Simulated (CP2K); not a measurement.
**GeSiH5 (SMILES [SiH2][GeH3]) at AM1**

What is the energy change on altering one bond length of GeSiH5 at AM1? 

The results are computed with CP2K 2026.2.

6 further runs of the same task are left out: 6 set aside as unsound or not needed. Runs told in other sessions of the task aren't counted.

## 1. Starting point

The species is GeSiH5 (7 atoms), meant as a doublet with charge 0. As SMILES, `[SiH2][GeH3]`. Geometry: relaxed at PBE0-D4/def2-TZVP.

Bond lengths: Si1–Ge2 2.370 Å, Si1–H3 1.489 Å, Si1–H4 1.489 Å, Ge2–H5 1.537 Å, Ge2–H6 1.541 Å, Ge2–H7 1.537 Å. Angles: Si1–Ge2–H5 109.6°, Si1–Ge2–H6 112.0°, Si1–Ge2–H7 109.7°, Ge2–Si1–H3 113.4°, Ge2–Si1–H4 113.3°, H5–Ge2–H6 108.4°, H5–Ge2–H7 108.7°, H6–Ge2–H7 108.4°, H3–Si1–H4 109.6°.

## 2. A single-point energy at AM1

The input, mol.inp:

```
&global
  project_name mol
  run_type ENERGY
  print_level MEDIUM
&end global

&force_eval
  method QS
  &dft
    multiplicity 2
    lsd T
    # Quickstep
    &qs
      method AM1
      eps_default 1.0E-10
      &se
        &coulomb
          cutoff [angstrom] 50
          rc_range [angstrom] 0
        &end coulomb
        &exchange
          cutoff [angstrom] 50
          rc_range [angstrom] 0
        &end exchange
      &end se
    &end qs
    # cluster boundary conditions
    &poisson
      periodic NONE
      poisson_solver ANALYTIC
    &end poisson
    &scf
      scf_guess ATOMIC
      eps_scf 1.0E-07
      max_scf 80
      added_mos 2
      &diagonalization
        algorithm STANDARD
      &end diagonalization
      &mixing
        method DIRECT_P_MIXING
        alpha 0.4
      &end mixing
    &end scf
    # extra output
    &print
      &moments
        periodic F
        reference COM
        max_moment 1
      &end moments
      &mo ON
        energies T
        occupation_numbers T
        ndigits 6
        &each
          qs_scf 0
        &end each
        add_last NUMERIC
      &end mo
      &hirshfeld OFF
      &end hirshfeld
    &end print
  &end dft
  &subsys
    &cell
      abc 11.2 11.7 10.6
      periodic NONE
    &end cell
    &coord
      SCALED T
      Si   0.47857589   0.39885897   0.50133491
      Ge   0.51280804   0.59871368   0.50753302
      H    0.50249554   0.34075641   0.62372170
      H    0.35699554   0.36799573   0.45586321
      H    0.49034375   0.65020085   0.37627830
      H    0.43044196   0.65924359   0.60290094
      H    0.64300446   0.62216667   0.54530660
    &end coord
  &end subsys
&end force_eval
```

Launch:

```bash
$ OMP_NUM_THREADS=1 cp2k.psmp -i mol.inp -o mol.out
```

Standard output:

```text
CP2K| version string:                                       CP2K version 2026.2
[...]
 GLOBAL| Method name                                                        CP2K
[...]
 GLOBAL| Run type                                                         ENERGY
[...]
                             - Atoms:                                          7
[...]
                             - Spherical basis functions:                     13
[...]
 Number of electrons:                                                          7
[...]
     1 P_Mix/Diag. 0.40E+00    0.0     0.41108025        -6.3785312403 -6.38E+00
[...]
    54 DIIS/Diag.  0.72E-07    0.0     0.00000010        -8.5499012305 -4.80E-14
  *** SCF run converged in    54 steps ***
  Core-core repulsion energy [eV]:                            361.86558494525798
  Core Hamiltonian energy [eV]:                              -329.98366366805084
  Two-electron integral energy [eV]:                         -529.07313119130879
  Electronic energy [eV]:                                    -594.52022926370523
  Total energy [eV]:                                         -232.65464431844725
  Atomic reference energy [eV]:                               234.57046180839961
  Heat of formation [kcal/mol]:                                44.17980436459305
[...]
 SE_DIPOLE| Moment [Debye]          0.01895568       0.85678920       0.13637977
 SE_DIPOLE| Derivative [a.u.]       0.00000000       0.00000000       0.00000000
 ENERGY| Total FORCE_EVAL ( QS ) energy [hartree]             -8.549901230487826
[...]
```

Run time: 1 s. Hardware: 1 thread of AMD EPYC 7B13 (Zen 3), shared host; peak memory 0.19 GiB.

## 3. The distorted shape

The input, run.inp:

```
&GLOBAL
    PROJECT_NAME run
    RUN_TYPE ENERGY
    PRINT_LEVEL MEDIUM
&END GLOBAL

&FORCE_EVAL
    METHOD QUICKSTEP
    &DFT
        MULTIPLICITY 2
        SPIN_POLARIZED T
        ! Quickstep
        &QS
            METHOD AM1
            EPS_DEFAULT 1.0E-10
            &SE
                &COULOMB
                    CUTOFF [angstrom] 50
                    RC_RANGE [angstrom] 0
                &END COULOMB
                &EXCHANGE
                    CUTOFF [angstrom] 50
                    RC_RANGE [angstrom] 0
                &END EXCHANGE
            &END SE
        &END QS
        ! cluster boundary conditions
        &POISSON
            PERIODIC NONE
            POISSON_SOLVER ANALYTIC
        &END POISSON
        &SCF
            SCF_GUESS ATOMIC
            EPS_SCF 1.0E-07
            MAX_SCF 80
            ADDED_MOS 2
            &DIAGONALIZATION
                ALGORITHM STANDARD
            &END DIAGONALIZATION
            &MIXING
                METHOD DIRECT_P_MIXING
                ALPHA 0.4
            &END MIXING
        &END SCF
        ! extra output
        &PRINT
            &MOMENTS
                PERIODIC F
                REFERENCE COM
                MAX_MOMENT 1
            &END MOMENTS
            &MO ON
                ENERGIES T
                OCCUPATION_NUMBERS T
                NDIGITS 6
                &EACH
                    QS_SCF 0
                &END EACH
                ADD_LAST NUMERIC
            &END MO
            &HIRSHFELD OFF
            &END HIRSHFELD
        &END PRINT
    &END DFT
    &SUBSYS
        &CELL
            ABC 11.2 11.8 10.8
            PERIODIC NONE
        &END CELL
        &COORD
            SCALED T
            Si   0.47857589   0.40403767   0.49229949
            Ge   0.51280804   0.60219869   0.49838282
            H    0.50608411   0.33778436   0.63044125
            H    0.35699554   0.37343597   0.44766986
            H    0.49034375   0.65324953   0.36955875
            H    0.43044196   0.66221564   0.59198468
            H    0.64300446   0.62545292   0.53545690
        &END COORD
    &END SUBSYS
&END FORCE_EVAL
```

Launch:

```bash
$ OMP_NUM_THREADS=1 cp2k.psmp run.inp > run.out
```

Standard output:

```text
CP2K| version string:                                       CP2K version 2026.2
[...]
 GLOBAL| Method name                                                        CP2K
[...]
 GLOBAL| Run type                                                         ENERGY
[...]
                             - Atoms:                                          7
[...]
                             - Spherical basis functions:                     13
[...]
 Number of electrons:                                                          7
[...]
     1 P_Mix/Diag. 0.40E+00    0.0     0.41118494        -6.4075522600 -6.41E+00
[...]
    50 DIIS/Diag.  0.78E-07    0.0     0.00000010        -8.5336732524 -7.64E-14
  *** SCF run converged in    50 steps ***
  Core-core repulsion energy [eV]:                            357.34234758744168
  Core Hamiltonian energy [eV]:                              -330.08302116882902
  Two-electron integral energy [eV]:                         -518.94476999314702
  Electronic energy [eV]:                                    -589.55540616540247
  Total energy [eV]:                                         -232.21305857796085
  Atomic reference energy [eV]:                               234.57046180839961
  Heat of formation [kcal/mol]:                                54.36301426177801
[...]
 SE_DIPOLE| Moment [Debye]          0.00964895       0.81108103       0.08149342
 SE_DIPOLE| Derivative [a.u.]       0.00000000       0.00000000       0.00000000
 ENERGY| Total FORCE_EVAL ( QS ) energy [hartree]             -8.533673252417538
[...]
```

It took 1 s on 1 thread of AMD EPYC 7B13 (Zen 3), shared host; peak memory 0.19 GiB.

## 4. What came out

At AM1:

| quantity | value |
| --- | --- |
| first shape: total energy | -8.54990 Eh |
| first shape: dipole moment | 0.87 D |
| first shape: HOMO energy (highest over α and β) | -9.28 eV |
| first shape: LUMO energy (lowest over α and β) | -1.06 eV |
| first shape: heat of formation | 44.2 kcal/mol |
| distorted shape: total energy | -8.53367 Eh |
| distorted shape: dipole moment | 0.82 D |
| distorted shape: HOMO energy (highest over α and β) | -9.31 eV |
| distorted shape: LUMO energy (lowest over α and β) | -1.07 eV |
| distorted shape: heat of formation | 54.4 kcal/mol |
| energy change with the Si1–H3 bond stretched from 1.489 to 1.712 Å | 0.442 eV |

With the Si1–H3 bond stretched from 1.489 to 1.712 Å the energy rises by 0.44 eV (10.2 kcal/mol). The first shape isn't relaxed at this level, so the change isn't measured from a minimum.
